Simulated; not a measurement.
# C: from a guess to a relaxed structure, part 3 of 3

Aim: relax a trial structure of C and see where it ends.

DFT PBE, scalar-relativistic, plane waves, PAW.

## 8. Changing settings: ecutrho_ratio 6, occupations.method methfessel_paxton, occupations.width 0.3

File input.yaml:

```yaml
crystal:
  lattice:
    - [1.6245595872, 0.0, 0.0]
    - [0.0, 1.6245595872, 0.0]
    - [0.0, 0.0, 3.9495351238]
  atoms:
    - { symbol: C, position: [0.5, 0.5, 0.5] }
basis:
  ecutwfc: 420
  ecutrho_ratio: 6
kpoints:
  mp_grid: { grid: [34, 34, 14] }
hamiltonian:
  xc: pbe
scf:
  occupations: { method: methfessel_paxton, width: 0.3 }
output:
  forces: true
  eigenvalues: true
  stress: true
```

Launch:

```
dft run input.yaml --threads 1 --pin off --max-ram 2560MiB --backend cpu --events-out ev --progress --plain --runs-dir out
```

The program printed (excerpt; [...] marks lines left out):

```text
Warning: RAYON_NUM_THREADS=1 ignored (pool sized by the plan → 1); use --threads N
[...]
Pseudopotentials: kind: paw
Pseudopotential: C, paw, valence charge 4, recommended cutoff 420 eV (normal), C.paw
Functional definition: PBE
[...]
Crystal: 1 atoms, lattice volume = 10.424 Å³
Basis set: ecut = 420 eV, 201 PW (Γ), exchange–correlation on 30×30×72 points (8 copies of the dense FFT grid, shifted against one another)
[...]
Entropy (-TS):   -0.000174 eV (-0.174 meV/atom)
Fermi energy:    5.002492 eV
[...]
--- Forces (eV/Å), atoms counted from 1 ---
  atom   1  C      0.00000000    -0.00000000     0.00000000
[...]
--- Stress (GPa, compression-positive) ---
       -0.208524       0.000000       0.000000
        0.000000      -0.208524       0.000000
        0.000000       0.000000       0.069683
  P = ⅓ Tr σ = -0.1158 GPa (-1.158 kbar)
--- Band table (eV; the first three rows and the last of 1368) ---
  k-point 0: bands = ["-14.1580", "-1.5161", "8.8179", "20.7262", "20.7262", "26.0837"]
[...]
```

Run time: 14 s. Hardware: 1 thread of Intel Xeon at 2.50GHz (Skylake/Cascade Lake), shared host; peak memory 0.41 GiB.

```tsv
run	ending	energy change	pressure (GPa)	gap (eV)	force (eV/Å)	cycles	time
step 7	converged	0	0.0	0.00	0.00	-	40 s
variant	converged	-0.3 meV/atom (σ→0)	-0.1	0.00	0.00	5	14 s
```

Changing the numerical grids and smearing hardly moves the energy: -0.3 meV/atom.

## 9. What came out

What follows sums up all 3 parts. Changes of volume or cell count from the first structure of part 1.

| quantity | value |
| --- | --- |
| symmetry at the end (tolerance 0.05 Å) | space group P4/mmm (No. 123) |
| conventional cell | a = 1.625 Å, b = 1.625 Å, c = 3.950 Å, α = 90.00°, β = 90.00°, γ = 90.00° |
| volume | 10.42 Å³/atom |
| energy over the standard state | +2.61 eV/atom |
| gap on the mesh | none (metal) |

What this shows: The symmetry goes from space group Pmmn (No. 59) to space group P4/mmm (No. 123), and the volume per atom grows by 59.2 % from the first guess. It lies above the element's standard state, so it is metastable at best. No finished test with a distortion of lower symmetry is shown, so the end may be a saddle point. Where a structure here is layered, its layers are held mostly by dispersion, which this level lacks, so their spacing and the stiffness across them are unreliable there. Other magnetic orders were not searched.
